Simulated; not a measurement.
# Zr4Ti2H: further runs on a relaxed guess, part 2 of 3

The task, for Zr4Ti2H: see whether it has a gap, which orbitals make up the states near it and how charge is shared, tighten the relaxation and test it by its phonons.

DFT PBE, scalar-relativistic, plane waves, PAW.

## Step 4: A stricter relaxation, on the response runs' mesh and smearing

input.yaml

```yaml
crystal:
  lattice:
    - [3.1289877658, 0.0, 0.0]
    - [-1.5644938829, 2.7097828933, 0.0]
    - [0.0, 0.0, 15.2586851198]
  atoms:
    - { symbol: Zr, position: [0.3333333333, 0.6666666667, 0.591847726] }
    - { symbol: Zr, position: [0.6666666667, 0.3333333333, 0.9104985653] }
    - { symbol: Zr, position: [0.3333333333, 0.6666666667, 0.0895014347] }
    - { symbol: Zr, position: [0.6666666667, 0.3333333333, 0.408152274] }
    - { symbol: Ti, position: [0.0, 0.0, 0.7517682013] }
    - { symbol: Ti, position: [0.0, 0.0, 0.2482317987] }
    - { symbol: H, position: [0.0, 0.0, 0.5] }
basis:
  ecutwfc: 420
kpoints:
  mp_grid: { grid: [12, 12, 4] }
hamiltonian:
  xc: pbe
scf:
  occupations: { method: fermi_dirac, width: 0.15 }
output:
  forces: true
  stress: true
  eigenvalues: true
relax:
  adjacent_minimum: "off"
  f_tol: 0.001
  max_steps: 60
  cell: { stress_tol: 0.01 }
```

On the command line:

```
dft run input.yaml --threads 1 --pin off --max-ram 2560MiB --backend cpu --events-out ev --progress --plain --runs-dir out
```

Standard output:

```text
Warning: RAYON_NUM_THREADS=1 ignored (pool sized by the plan → 1); use --threads N
band count auto-derived: 46 (N_el = 73.0; filled up to band 37; 44 by the electrons, moments and atoms)
Engine: dft, aarch64-unknown-linux-gnu
Pseudopotentials: kind: paw
Pseudopotential: Zr, paw, valence charge 12, recommended cutoff 420 eV (normal), Zr.paw
Pseudopotential: Ti, paw, valence charge 12, recommended cutoff 420 eV (normal), Ti.paw
Pseudopotential: H, paw, valence charge 1, recommended cutoff 420 eV (normal), H.paw
Functional definition: PBE
  parameter kappa = 0.804
  parameter beta = 0.06672455060314922
  exchange = pbe_x(kappa = kappa, mu = beta*pi^2/3)
  correlation = pbe_c(beta = beta)
Crystal: 7 atoms, lattice volume = 129.377 Å³
Basis set: ecut = 420 eV, 2487 PW (Γ), exchange–correlation on 48×48×216 points (8 copies of the dense FFT grid, shifted against one another)
Bands: 46, of which v1, the nominal top of the filled ones, is band 37 counted from 1 (36 counted from 0)
Symmetry: 12 space group operations
Space group: P-3m1 (ITA 164), of the structure as read, at distance tolerance 5.1e-5 Å
k-points: 69 of 576
Non-local potential: Zr, projectors of the file, l = 0: 3, l = 1: 2, l = 2: 2, l = 3: 2
Non-local potential: Ti, projectors of the file, l = 0: 3, l = 1: 2, l = 2: 3, l = 3: 1
Non-local potential: H, projectors of the file, l = 0: 2, l = 1: 1
PAW form: soft (Blöchl's): semilocal exchange-correlation on the pseudo side does not see the compensation charge
PAW one-centre angular grid: Zr, 590 points (default); XC on 64 Gauss nodes
PAW one-centre angular grid: Ti, 590 points (default); XC on 64 Gauss nodes
PAW one-centre angular grid: H, 110 points (default); XC on 64 Gauss nodes
Initial density: superposition of atomic densities (neutral atoms: chi_scale 0, normalization atom), corrected by the library's trained network
Initial wavefunctions: pseudopotential atomic-orbital guess
Functional: x = pbe(κ = 0.804, μ = 0.2195149727645171), c = pbe(β = 0.06672455060314922)
SCF iter   1: F=—  HF=-21751.051679 eV  |F-HF|=—  |Δ(HF+E_count)|=         —  Δρ=9.06e-3  dr2=3.41e0  ethr=1.77e-3  ⟨swp⟩=4.8  Hψ=25462  notcnv=0
automatic band count: the SCF goes on with 55 bands, as 46 were too few: the levels above may hold too much charge
preconditioner: auto → Kerker (q_TF=auto, 2.480 Å⁻¹)  [metal: Δε(μ)=0.007 eV  Ē_g=4.118 eV  σ=0.150 eV  W_gap=0.01  n_scr=42 (ndim 8)  ℏωp=16.3 eV  f_vac=0.000  D(μ)=9.31/eV (n_scr^D=94)]
SCF iter   2: F=—  HF=-21751.009322 eV  |F-HF|=—  |Δ(HF+E_count)|=   4.24e-2  Δρ=4.24e-3  dr2=6.32e-1  ethr=1.77e-3  ⟨swp⟩=1.0  Hψ=4417  notcnv=0
SCF iter   3: F=—  HF=-21751.000122 eV  |F-HF|=—  |Δ(HF+E_count)|=   9.20e-3  Δρ=8.03e-4  dr2=7.08e-4  ethr=8.66e-4  ⟨swp⟩=1.0  Hψ=3795  notcnv=0
SCF iter   4: F=—  HF=-21751.000137 eV  |F-HF|=—  |Δ(HF+E_count)|=   1.55e-5  Δρ=1.30e-4  dr2=2.80e-5  ethr=9.70e-7  ⟨swp⟩=2.3  Hψ=5359  notcnv=0
SCF iter   5: F=—  HF=-21751.000115 eV  |F-HF|=—  |Δ(HF+E_count)|=   2.28e-5  Δρ=2.85e-5  dr2=1.36e-6  ethr=3.83e-8  ⟨swp⟩=2.1  Hψ=5907  notcnv=0
SCF iter   6: F=—  HF=-21751.000114 eV  |F-HF|=—  |Δ(HF+E_count)|=   2.11e-7  Δρ=6.41e-6  dr2=1.70e-7  ethr=1.37e-10  ⟨swp⟩=6.5  Hψ=14868  notcnv=0
SCF iter   7: F=-21751.000114 eV  HF=-21751.000114 eV  |F-HF|=3.83e-9  |Δ(HF+E_count)|=   7.11e-9  Δρ=1.68e-6  dr2=5.43e-9  ethr=1.37e-10  ⟨swp⟩=3.0  Hψ=9374  notcnv=0
SCF 1 converged in 7 iterations: F = -21751.000114 eV  dr2 = 5.43e-9
relax step   1: F+E_penalty+E_count = -21751.00011437 eV  Δ(F+E_penalty+E_count) = +0.000e0 eV  max|allowed force component| = 7.873e-2 eV/Å  Δτ_max = 0.0000 Å  P = +0.547 GPa  Ω = 129.377 Å³  (7 SCF iters, dr2 threshold 1.00e-7 eV, accepted)
Crystal: 7 atoms, lattice volume = 131.052 Å³
Basis set: ecut = 420 eV, 2523 PW (Γ), exchange–correlation on 48×48×216 points (8 copies of the dense FFT grid, shifted against one another)
Bands: 55, of which v1, the nominal top of the filled ones, is band 37 counted from 1 (36 counted from 0)
Initial density: handed on by an earlier stage of this run
Initial wavefunctions: those handed on with the density
iter 1 solved again at ethr=2.98e-4 eV; its pass at ethr=3.10e-3 eV (dr2=2.17e-1 eV) is discarded
SCF iter   1: F=—  HF=-21751.007111 eV  |F-HF|=—  |Δ(HF+E_count)|=         —  Δρ=3.90e-3  dr2=2.18e-1  ethr=2.98e-4  ⟨swp⟩=1.0  Hψ=15659  notcnv=0
preconditioner: auto → Kerker (q_TF=auto, 2.475 Å⁻¹)  [metal: Δε(μ)=0.002 eV  Ē_g=4.077 eV  σ=0.150 eV  W_gap=0.00  n_scr=42 (ndim 8)  ℏωp=16.2 eV  f_vac=0.000  D(μ)=9.60/eV (n_scr^D=94)]
SCF iter   2: F=—  HF=-21751.000280 eV  |F-HF|=—  |Δ(HF+E_count)|=   6.83e-3  Δρ=1.91e-3  dr2=5.06e-2  ethr=2.98e-4  ⟨swp⟩=1.0  Hψ=3795  notcnv=0
SCF iter   3: F=—  HF=-21750.997633 eV  |F-HF|=—  |Δ(HF+E_count)|=   2.65e-3  Δρ=2.67e-4  dr2=2.09e-4  ethr=6.93e-5  ⟨swp⟩=1.0  Hψ=3795  notcnv=0
SCF iter   4: F=—  HF=-21750.997566 eV  |F-HF|=—  |Δ(HF+E_count)|=   6.70e-5  Δρ=4.99e-5  dr2=4.91e-6  ethr=2.87e-7  ⟨swp⟩=2.0  Hψ=4599  notcnv=0
iter 5 did not close the SCF: its close was put off for the readings that it lacked (scf_convergence_deferred on its scf_iter line)
SCF iter   5: F=-21750.997565 eV  HF=-21750.997566 eV  |F-HF|=2.01e-7  |Δ(HF+E_count)|=   7.25e-7  Δρ=1.50e-5  dr2=3.60e-7  ethr=6.73e-9  ⟨swp⟩=2.2  Hψ=5090  notcnv=0
SCF iter   6: F=-21750.997566 eV  HF=-21750.997566 eV  |F-HF|=1.53e-8  |Δ(HF+E_count)|=   7.35e-8  Δρ=4.41e-6  dr2=3.00e-8  ethr=4.93e-10  ⟨swp⟩=4.2  Hψ=13003  notcnv=0
SCF 2 converged in 6 iterations: F = -21750.997566 eV  dr2 = 3.00e-8
relax step   2: F+E_penalty+E_count = -21750.99756561 eV  Δ(F+E_penalty+E_count) = +2.549e-3 eV  max|allowed force component| = 1.440e-1 eV/Å  Δτ_max = 0.0224 Å  P = -0.637 GPa  Ω = 131.052 Å³  energy of the carried Pulay correction = -3.289e-4 eV  (6 SCF iters, dr2 threshold 7.00e-7 eV, rejected (line search))
Crystal: 7 atoms, lattice volume = 130.287 Å³
iter 1 solved again at ethr=2.34e-4 eV; its pass at ethr=3.10e-3 eV (dr2=1.70e-1 eV) is discarded
SCF iter   1: F=—  HF=-21751.007396 eV  |F-HF|=—  |Δ(HF+E_count)|=         —  Δρ=2.84e-3  dr2=1.66e-1  ethr=2.34e-4  ⟨swp⟩=1.0  Hψ=13097  notcnv=0
preconditioner: auto → Kerker (q_TF=auto, 2.477 Å⁻¹)  [metal: Δε(μ)=0.015 eV  Ē_g=4.089 eV  σ=0.150 eV  W_gap=0.03  n_scr=42 (ndim 8)  ℏωp=16.3 eV  f_vac=0.000  D(μ)=9.49/eV (n_scr^D=94)]
SCF iter   2: F=—  HF=-21751.003688 eV  |F-HF|=—  |Δ(HF+E_count)|=   3.71e-3  Δρ=1.36e-3  dr2=3.48e-2  ethr=2.28e-4  ⟨swp⟩=1.0  Hψ=3795  notcnv=0
SCF iter   3: F=—  HF=-21751.002388 eV  |F-HF|=—  |Δ(HF+E_count)|=   1.30e-3  Δρ=1.95e-4  dr2=1.23e-4  ethr=4.77e-5  ⟨swp⟩=1.0  Hψ=3795  notcnv=0
SCF iter   4: F=—  HF=-21751.002375 eV  |F-HF|=—  |Δ(HF+E_count)|=   1.29e-5  Δρ=3.74e-5  dr2=2.09e-6  ethr=1.68e-7  ⟨swp⟩=2.0  Hψ=4659  notcnv=0
SCF iter   5: F=—  HF=-21751.002361 eV  |F-HF|=—  |Δ(HF+E_count)|=   1.42e-5  Δρ=1.02e-5  dr2=1.46e-7  ethr=2.86e-9  ⟨swp⟩=2.4  Hψ=5625  notcnv=0
SCF iter   6: F=—  HF=-21751.002361 eV  |F-HF|=—  |Δ(HF+E_count)|=   2.03e-8  Δρ=2.42e-6  dr2=7.28e-9  ethr=1.99e-10  ⟨swp⟩=2.8  Hψ=6615  notcnv=0
SCF iter   7: F=—  HF=-21751.002361 eV  |F-HF|=—  |Δ(HF+E_count)|=   1.59e-9  Δρ=5.89e-7  dr2=7.12e-10  ethr=9.98e-12  ⟨swp⟩=2.0  Hψ=5685  notcnv=0
SCF iter   8: F=—  HF=-21751.002361 eV  |F-HF|=—  |Δ(HF+E_count)|=  8.00e-11  Δρ=1.39e-7  dr2=3.12e-11  ethr=1.00e-12  ⟨swp⟩=2.0  Hψ=5730  notcnv=0
SCF iter   9: F=-21751.002361 eV  HF=-21751.002361 eV  |F-HF|=3.64e-12  |Δ(HF+E_count)|=  7.28e-12  Δρ=2.69e-8  dr2=1.32e-12  ethr=1.00e-12  ⟨swp⟩=6.3  Hψ=13400  notcnv=0
the search or the solves at the SCF's close seem to have found levels that the self-consistency loop had missed (the run counts 1). By its estimate they hold under 1e-12 electrons; where the run keeps them, the occupations were computed again with them
SCF 3 converged in 9 iterations: F = -21751.002361 eV  dr2 = 1.32e-12
relax step   3: F+E_penalty+E_count = -21751.00236071 eV  Δ(F+E_penalty+E_count) = -2.246e-3 eV  max|allowed force component| = 1.845e-2 eV/Å  Δτ_max = 0.0121 Å  P = -0.146 GPa  Ω = 130.287 Å³  energy of the carried Pulay correction = -1.792e-4 eV  (9 SCF iters, accepted)
[... 11 lines left out ...]
relax step   4: F+E_penalty+E_count = -21751.00250291 eV  Δ(F+E_penalty+E_count) = -1.422e-4 eV  max|allowed force component| = 1.256e-2 eV/Å  Δτ_max = 0.0045 Å  P = +0.080 GPa  Ω = 130.000 Å³  energy of the carried Pulay correction = -1.229e-4 eV  (6 SCF iters, dr2 threshold 7.72e-8 eV, accepted)
[... 11 lines left out ...]
relax step   5: F+E_penalty+E_count = -21751.00256449 eV  Δ(F+E_penalty+E_count) = -6.158e-5 eV  max|allowed force component| = 2.111e-3 eV/Å  Δτ_max = 0.0024 Å  P = -0.004 GPa  Ω = 130.112 Å³  energy of the carried Pulay correction = -1.449e-4 eV  (6 SCF iters, dr2 threshold 4.85e-8 eV, accepted)
[... 11 lines left out ...]
relax step   6: F+E_penalty+E_count = -21751.00256749 eV  Δ(F+E_penalty+E_count) = -2.997e-6 eV  max|allowed force component| = 1.403e-4 eV/Å  Δτ_max = 0.0006 Å  P = -0.000 GPa  Ω = 130.105 Å³  energy of the carried Pulay correction = -1.436e-4 eV  (6 SCF iters, dr2 threshold 2.78e-10 eV, accepted)
Initial wavefunctions: pseudopotential atomic-orbital guess (no wavefunctions were taken with the density)
iter 1 solved again at ethr=1.77e-8 eV; its pass at ethr=3.10e-3 eV (dr2=1.29e-5 eV) is discarded
SCF iter   1: F=—  HF=-21751.002715 eV  |F-HF|=—  |Δ(HF+E_count)|=         —  Δρ=6.70e-5  dr2=1.28e-7  ethr=1.77e-8  ⟨swp⟩=3.1  Hψ=22664  notcnv=0
preconditioner: auto → Kerker (q_TF=auto, 2.478 Å⁻¹)  [metal: Δε(μ)=0.013 eV  Ē_g=4.098 eV  σ=0.150 eV  W_gap=0.02  n_scr=42 (ndim 8)  ℏωp=16.3 eV  f_vac=0.000  D(μ)=9.47/eV (n_scr^D=94)]
SCF iter   2: F=—  HF=-21751.002705 eV  |F-HF|=—  |Δ(HF+E_count)|=   1.03e-5  Δρ=3.40e-5  dr2=3.32e-8  ethr=1.75e-10  ⟨swp⟩=2.0  Hψ=5771  notcnv=0
SCF iter   3: F=—  HF=-21751.002709 eV  |F-HF|=—  |Δ(HF+E_count)|=   4.01e-6  Δρ=4.68e-7  dr2=3.94e-10  ethr=4.55e-11  ⟨swp⟩=2.0  Hψ=3864  notcnv=0
SCF iter   4: F=—  HF=-21751.002709 eV  |F-HF|=—  |Δ(HF+E_count)|=  3.42e-10  Δρ=1.38e-7  dr2=4.65e-11  ethr=1.00e-12  ⟨swp⟩=1.0  Hψ=3795  notcnv=0
iter 5 did not close the SCF: its close was put off for the readings that it lacked (scf_convergence_deferred on its scf_iter line)
SCF iter   5: F=-21751.002709 eV  HF=-21751.002709 eV  |F-HF|=0.00e0  |Δ(HF+E_count)|=  7.28e-12  Δρ=2.32e-8  dr2=1.35e-12  ethr=1.00e-12  ⟨swp⟩=1.0  Hψ=3795  notcnv=0
iter 6 did not close the SCF: its close was put off for the readings that it lacked (scf_convergence_deferred on its scf_iter line)
SCF iter   6: F=-21751.002709 eV  HF=-21751.002709 eV  |F-HF|=0.00e0  |Δ(HF+E_count)|=    0.00e0  Δρ=7.16e-9  dr2=6.93e-14  ethr=1.00e-12  ⟨swp⟩=1.0  Hψ=3795  notcnv=0
iter 7 did not close the SCF: its close was put off for the readings that it lacked (scf_convergence_deferred on its scf_iter line)
SCF iter   7: F=-21751.002709 eV  HF=-21751.002709 eV  |F-HF|=3.64e-12  |Δ(HF+E_count)|=    0.00e0  Δρ=1.49e-9  dr2=2.25e-15  ethr=1.00e-12  ⟨swp⟩=1.0  Hψ=3795  notcnv=0
iter 8 did not close the SCF: its close was put off for the readings that it lacked (scf_convergence_deferred on its scf_iter line)
SCF iter   8: F=-21751.002709 eV  HF=-21751.002709 eV  |F-HF|=3.64e-12  |Δ(HF+E_count)|=    0.00e0  Δρ=3.50e-10  dr2=1.08e-16  ethr=1.00e-12  ⟨swp⟩=1.0  Hψ=3795  notcnv=0
SCF iter   9: F=-21751.002709 eV  HF=-21751.002709 eV  |F-HF|=7.28e-12  |Δ(HF+E_count)|=  3.64e-12  Δρ=7.26e-11  dr2=4.77e-18  ethr=1.00e-12  ⟨swp⟩=1.9  Hψ=8273  notcnv=0
SCF 7 converged in 9 iterations: F = -21751.002709 eV  dr2 = 4.77e-18
relax step   7: F+E_penalty+E_count = -21751.00270871 eV  Δ(F+E_penalty+E_count) = -1.412e-4 eV  max|allowed force component| = 1.394e-4 eV/Å  Δτ_max = 0.0000 Å  P = +0.000 GPa  Ω = 130.105 Å³  stress off target by 3.27e-4 GPa  SCF on the basis re-selected at this cell (its energy is not comparable with the rows above)  (9 SCF iters)
basis re-selected at this cell: Δ(F+E_penalty+E_count) = -1.412e-4 eV, ΔP = +0.000 GPa vs the last step (what re-selecting the basis moved, of the pressure what is left beyond the Pulay correction that the steps carried, after the strain that the cell walked since its last selection, with what the two solves' SCF thresholds leave and, on support functions, any second-order correction that the steps lacked; it is no measure of the basis error at this ecutwfc). This SCF's stress stands 3.27e-4 GPa from its target on what of the cell is left free (relax.cell.stress_tol is 1.00e-2 GPa) and its largest allowed force component is 1.39e-4 eV/Å (relax.f_tol is 1.00e-3 eV/Å): within both
SCF converged after 9 iterations
Free energy (F): -21751.002709 eV
Harris-Foulkes:  -21751.002709 eV  (|F-HF|=7.28e-12)
Internal energy: -21750.307239 eV  (E = F + TS)
E sigma→0 (E₀):  -21750.654974 eV
Entropy (-TS):   -0.695470 eV (-99.353 meV/atom)
Fermi energy:    13.589258 eV
--- Per-component energies (eV) ---
  E_band       = -704.200540
  E_kinetic    = 1890.257046
  E_local      = -4229.764777  (includes V_loc(G=0)·N_el)
  E_nonlocal   = 340.211983
  E_hartree    = 1489.045446
  E_xc         = -850.217487
  E_vxc        = -1018.830710  (∫ρ·V_xc dr)
  E_paw        = -13912.032824  (= ΣΔE_a)
  E_vpaw       = -664.164214  (= ΣTr[D̂ρ^β])
  E_aug_tail   = -0.000759  (compensation charges beyond the density's cutoff)
  E_ewald      = -6477.805866
  E_smearing   = -0.695470  (= −TS)
  E_closure    = 0.000000  (closes the sum)
  Σ components = -21751.002709   (vs F -21751.002709, Δ=0.00e0)
--- Forces (eV/Å), atoms counted from 1 ---
  atom   1  Zr    -0.00000000     0.00000000    -0.00006554
  atom   2  Zr    -0.00000000    -0.00000000     0.00004233
  atom   3  Zr    -0.00000000     0.00000000    -0.00004233
  atom   4  Zr    -0.00000000    -0.00000000     0.00006554
  atom   5  Ti     0.00000000    -0.00000000     0.00013938
  atom   6  Ti     0.00000000     0.00000000    -0.00013938
  atom   7  H      0.00000000     0.00000000     0.00000000
  max |Σ_I F_I| component: 1.62e-17 eV/Å
--- Stress (GPa, compression-positive) ---
       -0.000085       0.000000       0.000000
        0.000000      -0.000085      -0.000000
       -0.000000      -0.000000       0.000327
  P = ⅓ Tr σ = 0.0001 GPa (0.001 kbar)
--- Band table (eV; the first three rows and the last of 69) ---
  k-point 0: bands = ["-43.2746", "-43.2746", "-34.9965", "-34.9482", "-34.9478", "-34.8895", "-19.5455", "-19.5451", "-19.3865", "-19.3865", "-19.3865", "-19.3865", "-13.2941", "-13.2176", "-12.8849", "-12.7814", "-12.5772", "-12.5772", "-12.5409", "-12.5409", "-12.5274", "-12.5274", "-12.4803", "-12.4803", "6.0922", "8.2838", "8.7558", "10.1189", "10.1732", "10.7589", "12.3525", "13.6277", "13.9325", "14.2042", "14.2347", "14.2347", "14.3436", "14.3436", "14.3778", "14.4410", "14.4410", "14.5108", "14.5108", "14.5727", "14.7217", "14.7217", "14.9486", "14.9486", "15.7810", "15.7810", "16.0936", "16.0936", "16.9933", "16.9933", "17.4072"]
  k-point 1: bands = ["-43.2746", "-43.2746", "-34.9965", "-34.9483", "-34.9477", "-34.8895", "-19.5454", "-19.5451", "-19.3865", "-19.3865", "-19.3865", "-19.3865", "-13.2935", "-13.2184", "-12.8842", "-12.7818", "-12.5772", "-12.5772", "-12.5409", "-12.5409", "-12.5274", "-12.5274", "-12.4803", "-12.4803", "6.0934", "8.2170", "8.9080", "9.7948", "10.4402", "10.7315", "12.3603", "13.5805", "13.9529", "14.2492", "14.2492", "14.2556", "14.3440", "14.3440", "14.3774", "14.4206", "14.4206", "14.4929", "14.4929", "14.5395", "14.7634", "14.7634", "14.9243", "14.9243", "15.8276", "15.8276", "16.0486", "16.0486", "17.0265", "17.0265", "17.3037"]
  k-point 2: bands = ["-43.2746", "-43.2746", "-34.9965", "-34.9484", "-34.9476", "-34.8895", "-19.5453", "-19.5453", "-19.3865", "-19.3865", "-19.3865", "-19.3865", "-13.2930", "-13.2192", "-12.8836", "-12.7822", "-12.5772", "-12.5772", "-12.5409", "-12.5409", "-12.5274", "-12.5274", "-12.4803", "-12.4803", "6.0945", "8.1675", "9.0950", "9.5627", "10.6145", "10.6526", "12.3685", "13.5399", "13.9666", "14.2741", "14.2741", "14.3211", "14.3229", "14.3229", "14.3800", "14.4335", "14.4335", "14.4550", "14.4550", "14.4889", "14.8282", "14.8282", "14.8747", "14.8747", "15.9371", "15.9371", "15.9407", "15.9407", "17.0872", "17.0872", "17.1960"]
  k-point 68: bands = ["-43.2389", "-43.2389", "-34.8339", "-34.8339", "-34.7821", "-34.7821", "-19.5567", "-19.5567", "-19.5566", "-19.5566", "-19.5019", "-19.5019", "-13.2642", "-13.2199", "-13.2199", "-13.1868", "-13.1705", "-13.1705", "-13.1455", "-13.0687", "-12.8824", "-12.8824", "-12.8018", "-12.8018", "7.8880", "12.0642", "12.0642", "12.1251", "12.2105", "12.2105", "12.2912", "12.5234", "12.5234", "12.5474", "12.5734", "12.5734", "13.6087", "13.6122", "13.6122", "13.6348", "13.7539", "13.7539", "15.3239", "15.7791", "15.7791", "15.8699", "15.8699", "15.9601", "16.7492", "16.7656", "17.7238", "17.7238", "17.8354", "17.8354", "19.5428"]
--- Relaxed structure (6 steps of the walk, 5 accepted, 1 SCFs on fresh bases) ---
  F+E_penalty+E_count = -21751.00270871 eV   max|allowed force component| = 1.394e-4 eV/Å   (the final SCF, on the basis selected at the relaxed cell)
  cell:  # Å, volume = 130.1051 Å³
    - [3.1373902185748417, 0.0, 0.0]
    - [-1.5686951092874208, 2.717059630870626, -3.301970101039001e-33]
    - [0.0, -1.859326891877485e-32, 15.262538274225406]
  atoms:
    - { symbol: Zr, position: [0.33333333333333326, 0.6666666666666665, 0.5914944077336906] }
    - { symbol: Zr, position: [0.6666666666666665, 0.33333333333333326, 0.9112517142858506] }
    - { symbol: Zr, position: [0.33333333333333326, 0.6666666666666665, 0.08874828571414939] }
    - { symbol: Zr, position: [0.6666666666666665, 0.33333333333333326, 0.4085055922663096] }
    - { symbol: Ti, position: [-3.415784475091407e-34, -7.3188493914729165e-34, 0.751501017591832] }
    - { symbol: Ti, position: [4.165358940815805e-34, 7.843437440341506e-34, 0.24849898240816806] }
    - { symbol: H, position: [3.402852267924135e-35, 3.2152170737106573e-35, 0.5] }
```

It took 6.5 min on 1 thread of Arm Neoverse N1, shared host; peak memory 0.66 GiB.

The steps of the relaxation:

```csv
step,energy from step 1 (eV/cell),largest force component (eV/Å),pressure (GPa),volume (Å³)
1,0.0000,0.0787,0.55,129.38
2,0.0025,0.1440,-0.64,131.05
3,-0.0022,0.0184,-0.15,130.29
4,-0.0024,0.0126,0.08,130.00
5,-0.0024,0.0021,0.00,130.11
6,-0.0025,0.0001,0.00,130.11
7,-0.0026,0.0001,0.00,130.11
```

Step 1 is the start. Step 7 repeats the geometry before it on a plane-wave basis chosen anew for that cell, so its energy need not be comparable with the rows above. Step 2 was tried and not accepted.

|  | before | after | change |
| --- | --- | --- | --- |
| a (Å) | 3.129 | 3.137 | +0.3 % |
| b (Å) | 3.129 | 3.137 | +0.3 % |
| c (Å) | 15.259 | 15.263 | 0.0 % |
| volume (Å³/atom) | 18.48 | 18.59 | +0.6 % |
| shortest distance (Å) | 2.286 | 2.287 | 0.0 % |
| space group (0.01 Å) | P-3m1 | P-3m1 | same |

Forces and stress were held to the start's 12 operations: a distortion of lower symmetry was not tested.

(Continued in part 3 of 3.)
